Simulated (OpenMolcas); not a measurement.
# C6H6O3 (1,2,4-benzenetriol): a chain of runs

Wanted: the energy (HF/ANO-RCC-MB), then the vertical excitations (CASSCF(6,5)/ANO-RCC-VDZP), then the vertical excitations (CASPT2(6,5)/ANO-RCC-VDZP) of C6H6O3 (1,2,4-benzenetriol). 

The results are computed with OpenMolcas 26.06.

## 1. The structure to begin with

The species is C6H6O3 (15 atoms), meant as a singlet with charge 0. As SMILES, `Oc1ccc(O)c(O)c1`. Geometry: relaxed at GFN2-xTB. This is one conformer, not always the lowest.

Bond lengths: O1–C2 1.362 Å, C2–C3 1.387 Å, C3–C4 1.387 Å, C4–C5 1.380 Å, C5–O6 1.380 Å, C5–C7 1.403 Å, C7–O8 1.356 Å, C2–C9 1.391 Å, C7–C9 1.383 Å, O1–H10 0.964 Å, C3–H11 1.081 Å, C4–H12 1.081 Å, O6–H13 0.962 Å, O8–H14 0.967 Å, C9–H15 1.076 Å. Some angles: O1–C2–C3 122.1°, O1–C2–C9 117.9°, C3–C2–C9 120.0°, C2–C3–C4 119.9°, C3–C4–C5 120.4°, C4–C5–O6 123.3°, C4–C5–C7 119.9°, O6–C5–C7 116.8°, C5–C7–O8 120.3°, C5–C7–C9 119.6°.

## 2. A single-point energy at HF/ANO-RCC-MB (DKH2) (run 1)

Contents of input.xyz:

```xyz
15

O      1.846270     1.413730     1.757600
C      1.021460     0.753700     0.897810
C      1.411480     0.424680    -0.391820
C      0.534310    -0.247720    -1.229310
C     -0.726620    -0.592340    -0.787090
O     -1.646990    -1.261230    -1.567910
C     -1.125050    -0.261500     0.516420
O     -2.361850    -0.596750     0.958620
C     -0.248230     0.409110     1.349240
H      2.689380     1.592420     1.324840
H      2.396820     0.689680    -0.748620
H      0.840370    -0.503540    -2.234410
H     -1.262010    -1.431410    -2.433360
H     -2.817780    -1.053900     0.238360
H     -0.551560     0.665060     2.349630
```

Contents of step1.input:

```
&GATEWAY
Coord = input.xyz
Basis = ANO-RCC-MB
Group = NoSym
&SEWARD
&SCF
PrOrbitals = 0
```

On the command line:

```
$ export MOLCAS_MEM=1860
$ pymolcas step1.input > step1.log
```

What it wrote:

```text
--- Start Module: gateway ---
[...]
--- Stop Module: gateway /rc=_RC_ALL_IS_WELL_ ---
--- Start Module: seward ---
[...]
      Basis functions           51
--- Stop Module: seward /rc=_RC_ALL_IS_WELL_ ---
[...]
--- Start Module: scf ---
[...]
       Convergence after  11 Iterations
[...]
::    Total SCF energy                               -455.0351649406
[...]
      Total spin, S                                     0.0000000000
[...]
      Total electronic charge=   66.000000
      Total            charge=   -0.000000
[...]
      Dipole Moment (debye):
      Origin of the operator (angstrom)=   -0.1815   -0.0104    0.1675
                   X=  2.2841E+00               Y= -5.2005E-01               Z= -3.8354E+00           Total=  4.4942E+00
      Quadrupole Moment (debye*angstrom):
[...]
--- Stop Module: scf /rc=_RC_ALL_IS_WELL_ ---
[...]
```

Wall time 11 s (1 thread of Arm Neoverse V1, shared host); peak memory 0.41 GiB.

## 3. The excited states at CASSCF(6,5)/ANO-RCC-VDZP (DKH2, RICD fitting, 3 states averaged) (run 2)

input.xyz is that of step 2.

Contents of step2.inp:

```
* C6H6O3 CASSCF
>>> EXPORT MOLCAS_PRINT=2

&GATEWAY
 Coord=input.xyz
 Basis=ANO-RCC-MB
 Group=NoSym

&SEWARD

&RASSCF
 FileOrb=$CurrDir/step1.ScfOrb
 Spin=1
 Nactel=6 0 0
 Inactive=30
 Ras2=5
 CIRoot=3 3 1
 OrbListing=Nothing
>>> COPY $Project.RunFile RUNFIL1
>>> COPY $Project.RasOrb INPORB

&GATEWAY
 Coord=input.xyz
 Basis=ANO-RCC-VDZP
 Group=NoSym
 RICD

&SEWARD
>>> COPY $Project.RunFile RUNFIL2

&EXPBAS

&RASSCF
 FileOrb=$Project.ExpOrb
 Spin=1
 Nactel=6 0 0
 Inactive=30
 Ras2=5
 CIRoot=3 3 1
 OrbListing=Nothing
 OrbAppear=Compact
```

On the command line:

```
$ export MOLCAS_MEM=1860
$ pymolcas step2.inp > step2.log
```

What it wrote, cut to the lines that bear on the results:

```text
[...]
      Basis functions           51
[...]
      Number of active orbitals                  5
[...]
      Spin quantum number                      0.0
[...]
      Active orbitals                            5
[...]
      Number of CSFs                            50
[...]
      Number of root(s) required                 3
[...]
      Convergence after 22 iterations
[...]
      printout of CI-coefficients larger than  0.05 for root  1
      energy=    -455.083861
      conf/sym  11111     Coeff  Weight
             1  22200  -0.95538 0.91274
             2  22ud0   0.08106 0.00657
             3  22020   0.08895 0.00791
             4  22u0d   0.06006 0.00361
             6  22002   0.07141 0.00510
             9  2u20d  -0.07226 0.00522
[...]
      Natural orbitals and occupation numbers for root  1
      sym 1:   1.992832   1.932298   1.925664   0.075940   0.073267
      Natural orbitals and occupation numbers for root  2
      sym 1:   1.920737   1.601798   1.315712   0.705873   0.455878
      Natural orbitals and occupation numbers for root  3
      sym 1:   1.965868   1.666587   1.228107   0.759106   0.380332
      ************************************************************************************************************************
      *                                                    Final results                                                     *
[...]
::    RASSCF root number  1 Total energy:   -455.08386126
::    RASSCF root number  2 Total energy:   -454.85187448
::    RASSCF root number  3 Total energy:   -454.77096783
[...]
      Basis functions          156
[...]
      Convergence after 14 iterations
[...]
      Natural orbitals and occupation numbers for root  1
      sym 1:   1.992567   1.947237   1.938490   0.062060   0.059647
      Natural orbitals and occupation numbers for root  2
      sym 1:   1.924499   1.670441   1.290160   0.742524   0.372377
      Natural orbitals and occupation numbers for root  3
      sym 1:   1.969564   1.569028   1.360537   0.658519   0.442353
      ************************************************************************************************************************
      *                                                    Final results                                                     *
[...]
::    RASSCF root number  1 Total energy:   -455.71813615
::    RASSCF root number  2 Total energy:   -455.50552464
::    RASSCF root number  3 Total energy:   -455.44700243
[...]
```

Wall time 46 s (1 thread of Arm Neoverse V1, shared host); peak memory 0.41 GiB.

The roots found:

| excited state | energy (eV) |
| --- | --- |
| 1 | 5.785 |
| 2 | 7.378 |

## 4. The vertical excitations at CASPT2(6,5)/ANO-RCC-VDZP (DKH2, RICD fitting, ipea shift 0.25 Eh, pt2 variant MS, 3 states averaged) (run 3)

input.xyz is that of step 3.

Contents of step3.input:

```
* C6H6O3 CASPT2
&GATEWAY
Coord
input.xyz
Basis
ANO-RCC-VDZP
Group
NoSym
RICD
&SEWARD
&RASSCF
FileOrb
$CurrDir/step2.RasOrb
Spin
1
Nactel
6 0 0
Inactive
30
Ras2
5
CIRoot
3 3 1
OrbListing
Nothing
OrbAppear
Compact
&CASPT2
Multistate
all
Imaginary
0.2
&RASSI
NrOfJobIphs
1 all
IphNames
JOBMIX
EJob
```

On the command line:

```
$ export MOLCAS_MEM=1860
$ pymolcas step3.input > step3.log
```

What it wrote, cut to the lines that bear on the results:

```text
[...]
      Basis functions          156
[...]
      Number of active orbitals                  5
[...]
      Spin quantum number                      0.0
[...]
      Active orbitals                            5
[...]
      Number of CSFs                            50
[...]
      Number of root(s) required                 3
[...]
      Convergence after  4 iterations
[...]
      printout of CI-coefficients larger than  0.05 for root  1
      energy=    -455.718135
      conf/sym  11111     Coeff  Weight
             1  22200  -0.96635 0.93383
             2  22ud0   0.05789 0.00335
             3  22020   0.07108 0.00505
             6  22002   0.09754 0.00951
             7  2u2d0  -0.05060 0.00256
            11  2uudd  -0.12054 0.01453
[...]
      Natural orbitals and occupation numbers for root  1
      sym 1:   1.992566   1.947239   1.938485   0.062058   0.059652
      Natural orbitals and occupation numbers for root  2
      sym 1:   1.924491   1.670445   1.290163   0.742524   0.372377
      Natural orbitals and occupation numbers for root  3
      sym 1:   1.969564   1.569041   1.360520   0.658507   0.442368
      ************************************************************************************************************************
      *                                                    Final results                                                     *
[...]
::    RASSCF root number  1 Total energy:   -455.71813504
::    RASSCF root number  2 Total energy:   -455.50552547
[...]
      Dipole Moment (debye):
      Origin of the operator (angstrom)=   -0.1815   -0.0104    0.1675
                   X=  6.5817E-02               Y= -1.0198E+00               Z= -2.7743E+00           Total=  2.9566E+00
      Quadrupole Moment (debye*angstrom):
[...]
::    MS-CASPT2 Root  3     Total energy:   -456.81467338
[...]
::    RASSI State    1     Total energy:    -457.05053847202805
::    RASSI State    2     Total energy:    -456.87403475199721
::    RASSI State    3     Total energy:    -456.81467338354298
[...]
  SPIN-FREE ENERGIES:
  (Shifted by EMIN (a.u.) =       -457.0505384720)
 SF State       Relative EMIN(au)   Rel lowest level(eV)    D:o, cm**(-1)
     1             0.0000000000        0.0000000000              0.0000
     2             0.1765037200        4.8029108996          38738.0889
     3             0.2358650885        6.4182160247          51766.4033
[...]
--- Stop Module: rassi /rc=_RC_ALL_IS_WELL_ ---
[...]
```

It took 48 s on 1 thread of Arm Neoverse V1, shared host; peak memory 0.27 GiB.

The roots found:

| excited state | energy (eV) | strength |
| --- | --- | --- |
| 1 | 4.803 | 0.0389 |
| 2 | 6.418 | 0.0067 |

## 5. Outcome

```
                                                                          quantity          value
                                                run 1, HF/ANO-RCC-MB: total energy  -455.03516 Eh
                                               run 1, HF/ANO-RCC-MB: dipole moment         4.49 D
                                                 run 1, HF/ANO-RCC-MB: HOMO energy       -9.73 eV
                                                 run 1, HF/ANO-RCC-MB: LUMO energy        3.21 eV
                                               run 1, HF/ANO-RCC-MB: HOMO–LUMO gap       12.95 eV
                  run 2, CASSCF(6,5)/ANO-RCC-VDZP: energy of the lowest of 3 roots  -455.71814 Eh
                   run 2, CASSCF(6,5)/ANO-RCC-VDZP: dipole moment (CASSCF density)         4.06 D
run 2, CASSCF(6,5)/ANO-RCC-VDZP: lowest excitation energy within this active space        5.79 eV
                  run 3, CASPT2(6,5)/ANO-RCC-VDZP: energy of the lowest of 3 roots  -457.05054 Eh
                   run 3, CASPT2(6,5)/ANO-RCC-VDZP: dipole moment (CASSCF density)         4.06 D
run 3, CASPT2(6,5)/ANO-RCC-VDZP: lowest excitation energy within this active space        4.80 eV
```

In words: The orbitals (run 2, CASSCF(6,5)/ANO-RCC-VDZP) are averaged over several states, so each root lies above its own optimum (it can stand above Hartree-Fock), and forces and dipoles share that bias. The brightest of the 2 transitions from the ground state lies at 4.80 eV (258 nm, f = 0.039).
